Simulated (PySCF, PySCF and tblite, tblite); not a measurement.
# C6H12O: a scan of pseudorotation, part 3 of 4

PySCF and tblite. Atoms count from 0. Earlier steps stand in the parts before.

## 12. Shieldings, coordinate held at 252: PBE0/pcSseg-1

The job: settings as JSON, then the geometry in Å.

```
{"job": {"kind": "nmr", "xc": "PBE0", "basis": "pcSseg-1", "every": 2, "pop": false}, "charge": 0, "multiplicity": 1}
C     -2.724871    -0.343878    -0.082254
O     -1.510715    -0.785254    -0.630336
C     -0.419323     0.071232    -0.380070
C      0.097070     0.036623     1.069465
C      1.587597     0.396949     0.980619
C      1.966774     0.314616    -0.510043
C      0.793837    -0.387782    -1.188069
H     -2.699420    -0.334684     1.013368
H     -2.977102     0.664009    -0.436533
H     -3.486905    -1.045062    -0.417186
H     -0.690216     1.104427    -0.656138
H     -0.033783    -0.978182     1.448158
H     -0.449345     0.718510     1.720053
H      2.184334    -0.295170     1.573710
H      1.769758     1.399456     1.367148
H      2.080759     1.318155    -0.922693
H      2.903425    -0.218348    -0.665072
H      0.704722    -0.143023    -2.244603
H      0.872649    -1.470415    -1.088361
```

Log:

```text
coarse grid: 15048 points
cycle   1  E = -310.5385207015  dE =  7.974e-01  |g| = 5.864e-01  |ddm| = 3.695e+00
cycle   2  E = -310.4872555526  dE =  5.127e-02  |g| = 7.992e-01  |ddm| = 1.346e+00
cycle   3  E = -310.6108515603  dE = -1.236e-01  |g| = 8.112e-02  |ddm| = 8.568e-01
cycle   4  E = -310.6118158423  dE = -9.643e-04  |g| = 3.749e-02  |ddm| = 7.992e-02
cycle   5  E = -310.6121237534  dE = -3.079e-04  |g| = 6.017e-03  |ddm| = 3.487e-02
cycle   6  E = -310.6121308642  dE = -7.111e-06  |g| = 1.843e-03  |ddm| = 6.805e-03
final grid: 142920 points
cycle   7  E = -310.6658380072  dE = -4.022e-05  |g| = 1.307e-02  |ddm| = 3.340e-02
cycle   8  E = -310.6658019917  dE =  3.602e-05  |g| = 1.897e-02  |ddm| = 2.374e-02
cycle   9  E = -310.6658737437  dE = -7.175e-05  |g| = 1.342e-03  |ddm| = 1.468e-02
cycle  10  E = -310.6658741246  dE = -3.809e-07  |g| = 2.665e-04  |ddm| = 1.555e-03
cycle  11  E = -310.6658741381  dE = -1.349e-08  |g| = 6.565e-05  |ddm| = 2.796e-04
cycle  12  E = -310.6658741389  dE = -8.190e-10  |g| = 2.501e-05  |ddm| = 6.745e-05
converged SCF energy = -310.6658741389

GIAO shielding tensors (ppm)
atom      isotropic    diamagn.    paramagn.     s11        s22        s33       span
  0 C      126.831     244.030    -117.199     94.513    103.087    182.893     88.380
  1 O      290.027     395.912    -105.884    245.902    282.541    341.639     95.737
  2 C       99.087     246.041    -146.954     61.303     85.577    150.382     89.079
  3 C      154.743     250.021     -95.278    130.060    158.204    175.965     45.905
  4 C      163.632     247.104     -83.472    134.360    175.480    181.056     46.696
  5 C      162.934     248.432     -85.498    137.431    173.319    178.052     40.621
  6 C      149.729     247.005     -97.276    121.994    156.219    170.974     48.980
  7 H       28.263      29.722      -1.459     24.001     26.528     34.261     10.260
  8 H       28.517      29.112      -0.595     24.884     25.943     34.724      9.841
  9 H       27.882      27.963      -0.081     23.759     25.290     34.597     10.838
 10 H       28.141      33.074      -4.933     25.707     28.384     30.332      4.625
 11 H       30.412      32.100      -1.688     25.666     29.868     35.702     10.037
 12 H       29.599      31.990      -2.391     24.543     29.206     35.048     10.504
 13 H       29.805      29.698       0.107     24.770     27.858     36.787     12.017
 14 H       30.044      29.917       0.127     24.797     28.134     37.201     12.404
 15 H       30.171      30.306      -0.135     25.286     28.091     37.137     11.851
 16 H       29.990      29.240       0.750     25.329     27.483     37.157     11.827
 17 H       29.803      30.619      -0.817     25.466     27.811     36.131     10.665
 18 H       30.175      31.395      -1.220     26.143     29.234     35.149      9.006
```

Wall time 21 s (1 thread of INTEL XEON PLATINUM 8581C at 2.10GHz, shared host); peak memory 0.84 GiB.

This run: HOMO -7.16 eV, LUMO 1.33 eV; dipole 1.24 D.

## 13. Shieldings, coordinate held at 324.1: PBE0/pcSseg-1

The job: settings as JSON, then the geometry in Å.

```
{"job": {"kind": "nmr", "xc": "PBE0", "basis": "pcSseg-1", "every": 2, "pop": false}, "charge": 0, "multiplicity": 1}
C     -2.688305    -0.508617    -0.021622
O     -1.457413    -0.773445    -0.640977
C     -0.446497     0.170856    -0.357327
C      0.121360     0.079589     1.069545
C      1.545654     0.597365     0.914240
C      2.013440    -0.028592    -0.400678
C      0.755869    -0.105324    -1.279199
H     -2.619712    -0.571084     1.070486
H     -3.063021     0.486334    -0.295471
H     -3.383095    -1.266340    -0.379821
H     -0.843288     1.185331    -0.529161
H      0.128904    -0.968464     1.374269
H     -0.457462     0.655669     1.790700
H      2.184192     0.327609     1.754196
H      1.531384     1.685432     0.828294
H      2.804379     0.553954    -0.870223
H      2.400319    -1.030100    -0.211354
H      0.788500     0.618950    -2.091574
H      0.628183    -1.094582    -1.715193
```

Log:

```text
coarse grid: 15048 points
cycle   1  E = -310.5365469229  dE =  7.987e-01  |g| = 5.914e-01  |ddm| = 3.701e+00
cycle   2  E = -310.4819418851  dE =  5.461e-02  |g| = 8.130e-01  |ddm| = 1.288e+00
cycle   3  E = -310.6101507809  dE = -1.282e-01  |g| = 8.144e-02  |ddm| = 8.151e-01
cycle   4  E = -310.6111241421  dE = -9.734e-04  |g| = 3.777e-02  |ddm| = 7.764e-02
cycle   5  E = -310.6114362629  dE = -3.121e-04  |g| = 6.044e-03  |ddm| = 3.383e-02
cycle   6  E = -310.6114433978  dE = -7.135e-06  |g| = 1.849e-03  |ddm| = 6.651e-03
final grid: 142920 points
cycle   7  E = -310.6661033297  dE = -4.139e-05  |g| = 1.268e-02  |ddm| = 3.240e-02
cycle   8  E = -310.6660703500  dE =  3.298e-05  |g| = 1.825e-02  |ddm| = 2.236e-02
cycle   9  E = -310.6661375683  dE = -6.722e-05  |g| = 1.341e-03  |ddm| = 1.341e-02
cycle  10  E = -310.6661379426  dE = -3.743e-07  |g| = 2.812e-04  |ddm| = 1.474e-03
cycle  11  E = -310.6661379575  dE = -1.487e-08  |g| = 6.617e-05  |ddm| = 2.852e-04
cycle  12  E = -310.6661379583  dE = -8.265e-10  |g| = 2.545e-05  |ddm| = 6.703e-05
converged SCF energy = -310.6661379583

GIAO shielding tensors (ppm)
atom      isotropic    diamagn.    paramagn.     s11        s22        s33       span
  0 C      127.106     243.937    -116.832     94.893    103.597    182.826     87.933
  1 O      285.655     396.544    -110.889    252.729    266.334    337.901     85.173
  2 C       98.917     246.729    -147.813     62.161     88.740    145.849     83.687
  3 C      151.397     249.583     -98.186    133.330    155.274    165.588     32.258
  4 C      158.241     248.239     -89.997    131.369    170.667    172.688     41.319
  5 C      160.731     247.914     -87.183    136.591    169.810    175.791     39.201
  6 C      152.586     247.075     -94.488    117.697    161.648    178.414     60.717
  7 H       28.303      29.770      -1.468     24.096     26.612     34.200     10.105
  8 H       28.551      29.002      -0.451     24.832     26.050     34.771      9.938
  9 H       27.926      28.046      -0.119     23.840     25.372     34.567     10.728
 10 H       27.972      33.077      -5.105     25.712     27.788     30.415      4.702
 11 H       30.518      32.158      -1.640     26.387     29.618     35.548      9.160
 12 H       29.622      31.875      -2.253     24.808     28.912     35.144     10.336
 13 H       29.900      29.637       0.263     25.106     27.223     37.370     12.264
 14 H       30.336      30.864      -0.528     25.816     28.127     37.066     11.251
 15 H       30.075      29.196       0.879     25.213     27.589     37.422     12.210
 16 H       29.993      30.150      -0.157     25.224     28.033     36.723     11.499
 17 H       29.564      30.485      -0.921     24.646     28.332     35.713     11.066
 18 H       29.976      30.844      -0.868     25.260     29.298     35.370     10.109
```

Run time: 20 s. Hardware: 1 thread of INTEL XEON PLATINUM 8581C at 2.10GHz, shared host; peak memory 0.84 GiB.

This run: HOMO -7.13 eV, LUMO 1.36 eV; dipole 1.23 D.

## 14. Couplings, coordinate held at 0: B3LYP/6-31G*+pcJ-1

The job: settings as JSON, then the geometry in Å.

```
{"job": {"kind": "j", "xc": "B3LYP", "basis": {"default": "6-31G*", "H": "pcJ-1"}, "nuclei": ["H"], "every": 4, "pop": false}, "charge": 0, "multiplicity": 1}
C     -2.587576    -0.719022     0.002849
O     -1.324573    -0.839602    -0.593749
C     -0.474116     0.270160    -0.378383
C      0.091620     0.327242     1.059213
C      1.593124     0.551734     0.893552
C      1.916714    -0.221510    -0.380325
C      0.749786     0.128494    -1.301581
H     -2.523448    -0.677916     1.096584
H     -3.106782     0.181415    -0.351323
H     -3.155090    -1.600329    -0.290682
H     -1.035243     1.189343    -0.611441
H     -0.083136    -0.641629     1.529787
H     -0.382230     1.099792     1.663462
H      2.161721     0.204899     1.755256
H      1.799471     1.613474     0.747712
H      2.880315     0.050389    -0.808222
H      1.916055    -1.291308    -0.170094
H      0.941723     1.071659    -1.813045
H      0.557930    -0.641747    -2.045569
```

Log:

```text
coarse grid: 15048 points
cycle   1  E = -311.0417155261  dE =  7.592e-01  |g| = 6.728e-01  |ddm| = 3.491e+00
cycle   2  E = -310.9329021171  dE =  1.088e-01  |g| = 1.001e+00  |ddm| = 1.606e+00
cycle   3  E = -311.1421251857  dE = -2.092e-01  |g| = 1.014e-01  |ddm| = 1.055e+00
cycle   4  E = -311.1438265472  dE = -1.701e-03  |g| = 4.590e-02  |ddm| = 1.095e-01
cycle   5  E = -311.1443020307  dE = -4.755e-04  |g| = 7.607e-03  |ddm| = 4.426e-02
cycle   6  E = -311.1443137796  dE = -1.175e-05  |g| = 2.486e-03  |ddm| = 9.286e-03
cycle   7  E = -311.1443152357  dE = -1.456e-06  |g| = 3.178e-04  |ddm| = 2.164e-03
final grid: 142920 points
cycle   8  E = -311.0888289534  dE = -5.357e-05  |g| = 7.423e-03  |ddm| = 2.923e-02
cycle   9  E = -311.0888204986  dE =  8.455e-06  |g| = 9.497e-03  |ddm| = 1.481e-02
cycle  10  E = -311.0888431578  dE = -2.266e-05  |g| = 7.959e-04  |ddm| = 8.569e-03
cycle  11  E = -311.0888432722  dE = -1.144e-07  |g| = 3.108e-04  |ddm| = 9.493e-04
cycle  12  E = -311.0888432903  dE = -1.812e-08  |g| = 7.196e-05  |ddm| = 2.977e-04
cycle  13  E = -311.0888432912  dE = -9.471e-10  |g| = 2.337e-05  |ddm| = 7.157e-05
converged SCF energy = -311.0888432912

Indirect spin-spin couplings (Hz)
  i      j    bonds     total        FC       PSO       DSO        SD
  7 H    8 H    2     -8.629    -8.125     1.799    -2.302         -
  7 H    9 H    2    -11.541   -10.950     1.928    -2.518         -
  7 H   10 H    4      0.702     0.808     0.248    -0.353         -
  7 H   11 H    5      0.401    -0.236    -1.522     2.159         -
  7 H   12 H    5      0.808     0.451    -0.860     1.217         -
  7 H   14 H    6     -0.193     0.004     0.520    -0.717         -
  7 H   15 H    6     -0.338    -0.018     0.763    -1.082         -
  7 H   17 H    5     -0.507    -0.127     0.898    -1.278         -
  7 H   18 H    5     -0.457    -0.048     0.905    -1.314         -
  8 H    9 H    2    -12.127   -11.514     1.939    -2.552         -
  8 H   10 H    4      0.856     0.214    -1.390     2.032         -
  8 H   11 H    5     -0.365    -0.077     0.625    -0.913         -
  8 H   13 H    6     -0.265     0.025     0.727    -1.017         -
  8 H   14 H    6     -0.193    -0.006     0.466    -0.653         -
  8 H   15 H    6     -0.240     0.075     0.765    -1.080         -
  8 H   16 H    6     -0.294     0.013     0.714    -1.021         -
  8 H   17 H    5     -0.290    -0.118     0.390    -0.562         -
  8 H   18 H    5     -0.354    -0.086     0.552    -0.820         -
  9 H   10 H    4     -0.847    -0.271     1.163    -1.740         -
  9 H   11 H    5     -0.210     0.006     0.374    -0.590         -
  9 H   13 H    6     -0.231     0.052     0.667    -0.950         -
  9 H   14 H    6     -0.341     0.002     0.812    -1.155         -
  9 H   15 H    6     -0.172     0.147     0.751    -1.070         -
  9 H   16 H    6     -0.178    -0.006     0.357    -0.529         -
  9 H   17 H    5     -0.403    -0.018     0.884    -1.268         -
  9 H   18 H    5     -0.269    -0.051     0.450    -0.668         -
 10 H   11 H    3      4.999     5.697     1.433    -2.131         -
 10 H   12 H    3      8.228     7.939    -0.446     0.735         -
 10 H   13 H    4     -1.219    -0.686     1.239    -1.772         -
 10 H   15 H    4     -0.201     0.253     1.070    -1.524         -
 10 H   16 H    4     -1.107    -0.498     1.301    -1.910         -
 10 H   17 H    3     10.592    10.254    -0.564     0.902         -
 10 H   18 H    3      0.834     1.293     1.006    -1.465         -
 11 H   12 H    2    -13.066   -12.814     1.682    -1.934         -
 11 H   13 H    3      8.154     8.032    -0.115     0.238         -
 11 H   14 H    3     12.961    13.812     1.713    -2.563         -
 11 H   15 H    4     -1.032    -0.498     1.189    -1.723         -
 11 H   17 H    4     -1.085    -0.474     1.367    -1.978         -
 11 H   18 H    4      0.204     0.541     0.701    -1.038         -
 12 H   13 H    3      0.232     0.558     0.724    -1.051         -
 12 H   14 H    3      8.060     7.970    -0.065     0.154         -
 12 H   15 H    4      0.796     1.332     1.303    -1.839         -
 12 H   16 H    4     -0.901    -0.337     1.238    -1.801         -
 12 H   17 H    4     -0.358    -0.022     0.713    -1.049         -
 12 H   18 H    4     -1.190    -0.569     1.389    -2.011         -
 13 H   14 H    2    -12.521   -12.169     1.876    -2.228         -
 13 H   15 H    3      0.553     0.855     0.676    -0.978         -
 13 H   16 H    3      5.992     5.968     0.075    -0.051         -
 13 H   17 H    4     -0.873    -0.320     1.232    -1.786         -
 13 H   18 H    4      1.433     1.964     1.296    -1.826         -
 14 H   15 H    3      6.118     6.106     0.109    -0.097         -
 14 H   16 H    3     13.194    14.103     1.819    -2.728         -
 14 H   18 H    4     -0.948    -0.385     1.256    -1.818         -
 15 H   16 H    2    -12.340   -11.985     1.873    -2.227         -
 15 H   17 H    3      8.070     7.974    -0.033     0.130         -
 15 H   18 H    3      0.219     0.561     0.765    -1.106         -
 16 H   17 H    3     12.647    13.509     1.750    -2.612         -
 16 H   18 H    3      8.867     8.717    -0.170     0.320         -
 17 H   18 H    2    -14.280   -13.982     1.776    -2.074         -
```

Wall time 33 s (1 thread of INTEL XEON PLATINUM 8581C at 2.10GHz, shared host); peak memory 0.99 GiB.

In short: HOMO -6.66 eV, LUMO 1.28 eV; dipole 1.06 D.

## 15. Couplings, coordinate held at 71.9: B3LYP/6-31G*+pcJ-1

The job: settings as JSON, then the geometry in Å.

```
{"job": {"kind": "j", "xc": "B3LYP", "basis": {"default": "6-31G*", "H": "pcJ-1"}, "nuclei": ["H"], "every": 4, "pop": false}, "charge": 0, "multiplicity": 1}
C     -2.379470    -0.990236     0.113849
O     -1.085845    -0.919331    -0.418057
C     -0.521119     0.378393    -0.411987
C      0.065873     0.776947     0.950710
C      1.486398     0.190120     0.978449
C      1.799784    -0.251222    -0.461415
C      0.702898     0.367418    -1.326876
H     -2.408967    -0.712266     1.174237
H     -3.071259    -0.336542    -0.434683
H     -2.701089    -2.024695     0.007811
H     -1.281891     1.099990    -0.749656
H     -0.543321     0.401613     1.771370
H      0.092501     1.864381     1.020080
H      1.542314    -0.658756     1.657815
H      2.200052     0.937952     1.324097
H      2.792326     0.063979    -0.779200
H      1.742910    -1.336332    -0.538188
H      0.953507     1.392972    -1.600106
H      0.513333    -0.207711    -2.230554
```

Log:

```text
coarse grid: 15048 points
cycle   1  E = -311.0403937883  dE =  7.567e-01  |g| = 6.767e-01  |ddm| = 3.492e+00
cycle   2  E = -310.9197623736  dE =  1.206e-01  |g| = 1.028e+00  |ddm| = 1.653e+00
cycle   3  E = -311.1421626705  dE = -2.224e-01  |g| = 1.008e-01  |ddm| = 1.103e+00
cycle   4  E = -311.1438353282  dE = -1.673e-03  |g| = 4.586e-02  |ddm| = 1.102e-01
cycle   5  E = -311.1443076723  dE = -4.723e-04  |g| = 8.003e-03  |ddm| = 4.438e-02
cycle   6  E = -311.1443204725  dE = -1.280e-05  |g| = 2.543e-03  |ddm| = 9.436e-03
cycle   7  E = -311.1443219871  dE = -1.515e-06  |g| = 2.898e-04  |ddm| = 2.219e-03
final grid: 142920 points
cycle   8  E = -311.0887429504  dE = -5.476e-05  |g| = 7.722e-03  |ddm| = 3.157e-02
cycle   9  E = -311.0887339385  dE =  9.012e-06  |g| = 9.809e-03  |ddm| = 1.583e-02
cycle  10  E = -311.0887585457  dE = -2.461e-05  |g| = 6.737e-04  |ddm| = 9.141e-03
cycle  11  E = -311.0887586268  dE = -8.110e-08  |g| = 2.941e-04  |ddm| = 8.400e-04
cycle  12  E = -311.0887586440  dE = -1.713e-08  |g| = 7.392e-05  |ddm| = 2.954e-04
cycle  13  E = -311.0887586449  dE = -9.217e-10  |g| = 2.709e-05  |ddm| = 7.758e-05
converged SCF energy = -311.0887586449

Indirect spin-spin couplings (Hz)
  i      j    bonds     total        FC       PSO       DSO        SD
  7 H    8 H    2     -8.777    -8.282     1.791    -2.285         -
  7 H    9 H    2    -11.855   -11.272     1.911    -2.494         -
  7 H   10 H    4      0.542     0.589     0.108    -0.154         -
  7 H   11 H    5      0.303    -0.571    -2.151     3.025         -
  7 H   14 H    6     -0.235    -0.005     0.563    -0.794         -
  7 H   15 H    6     -0.347    -0.003     0.805    -1.149         -
  7 H   16 H    6     -0.164     0.028     0.369    -0.561         -
  7 H   17 H    5     -0.518    -0.151     0.865    -1.232         -
  7 H   18 H    5     -0.439    -0.010     0.959    -1.389         -
  8 H    9 H    2    -12.044   -11.432     1.938    -2.550         -
  8 H   10 H    4      0.637     0.001    -1.375     2.011         -
  8 H   11 H    5     -0.213    -0.102     0.224    -0.335         -
  8 H   12 H    5     -0.226    -0.045     0.431    -0.612         -
  8 H   13 H    6     -0.291     0.019     0.715    -1.026         -
  8 H   14 H    6     -0.334    -0.000     0.816    -1.150         -
  8 H   15 H    6     -0.152     0.200     0.839    -1.191         -
  8 H   16 H    6     -0.236     0.074     0.703    -1.012         -
  8 H   17 H    5     -0.422    -0.189     0.540    -0.773         -
  8 H   18 H    5     -0.193    -0.031     0.296    -0.458         -
  9 H   10 H    4     -0.862    -0.276     1.192    -1.778         -
  9 H   11 H    5     -0.335    -0.098     0.445    -0.683         -
  9 H   12 H    5     -0.319     0.142     1.032    -1.493         -
  9 H   14 H    6     -0.373    -0.019     0.821    -1.175         -
  9 H   15 H    6     -0.210     0.122     0.769    -1.100         -
  9 H   17 H    5     -0.305     0.124     0.995    -1.424         -
  9 H   18 H    5     -0.214     0.023     0.490    -0.727         -
 10 H   11 H    3      0.080     0.345     0.633    -0.898         -
 10 H   12 H    3      5.146     4.876    -0.351     0.621         -
 10 H   13 H    4     -1.125    -0.536     1.306    -1.895         -
 10 H   14 H    4     -0.213     0.233     1.029    -1.475         -
 10 H   15 H    4     -0.260     0.255     1.218    -1.732         -
 10 H   16 H    4     -1.233    -0.626     1.270    -1.876         -
 10 H   17 H    3      5.222     5.032    -0.227     0.417         -
 10 H   18 H    3      0.538     0.743     0.539    -0.744         -
 11 H   12 H    2    -14.537   -14.303     1.725    -1.960         -
 11 H   13 H    3     11.270    11.013    -0.377     0.635         -
 11 H   14 H    3      1.963     2.471     1.059    -1.566         -
 11 H   15 H    4     -1.279    -0.705     1.348    -1.922         -
 11 H   16 H    4     -0.556    -0.221     0.668    -1.003         -
 11 H   17 H    4     -0.236     0.331     1.244    -1.810         -
 11 H   18 H    4      1.810     2.403     1.338    -1.932         -
 12 H   13 H    3      7.772     8.512     1.502    -2.242         -
 12 H   14 H    3     13.615    13.385    -0.347     0.577         -
 12 H   15 H    4     -0.552    -0.209     0.706    -1.049         -
 12 H   16 H    4     -1.092    -0.486     1.375    -1.981         -
 12 H   17 H    4      1.029     0.798    -0.554     0.786         -
 12 H   18 H    4     -0.417     0.140     1.239    -1.796         -
 13 H   14 H    2    -13.741   -13.425     1.856    -2.172         -
 13 H   15 H    3      1.684     2.228     1.118    -1.661         -
 13 H   16 H    3     13.320    13.058    -0.433     0.695         -
 13 H   17 H    4     -1.179    -0.583     1.348    -1.943         -
 14 H   15 H    3     11.170    10.991    -0.218     0.397         -
 14 H   16 H    3      7.913     8.660     1.513    -2.260         -
 14 H   17 H    4     -0.371    -0.302     0.076    -0.145         -
 14 H   18 H    4     -1.316    -0.750     1.310    -1.876         -
 15 H   16 H    2    -12.952   -12.621     1.854    -2.185         -
 15 H   17 H    3      9.737     9.643    -0.063     0.157         -
 15 H   18 H    3      0.277     0.619     0.775    -1.116         -
 16 H   17 H    3     13.114    13.966     1.730    -2.581         -
 16 H   18 H    3      8.686     8.499    -0.215     0.402         -
 17 H   18 H    2    -13.172   -12.854     1.807    -2.125         -
```

Wall time 32 s (1 thread of INTEL XEON PLATINUM 8581C at 2.10GHz, shared host); peak memory 0.99 GiB.

This run: HOMO -6.72 eV, LUMO 1.19 eV; dipole 1.04 D.

(Continued in part 4 of 4.)

Hardware used for the timed runs behind this: one thread of Intel Xeon Platinum 8581C. The machines were shared with other jobs.
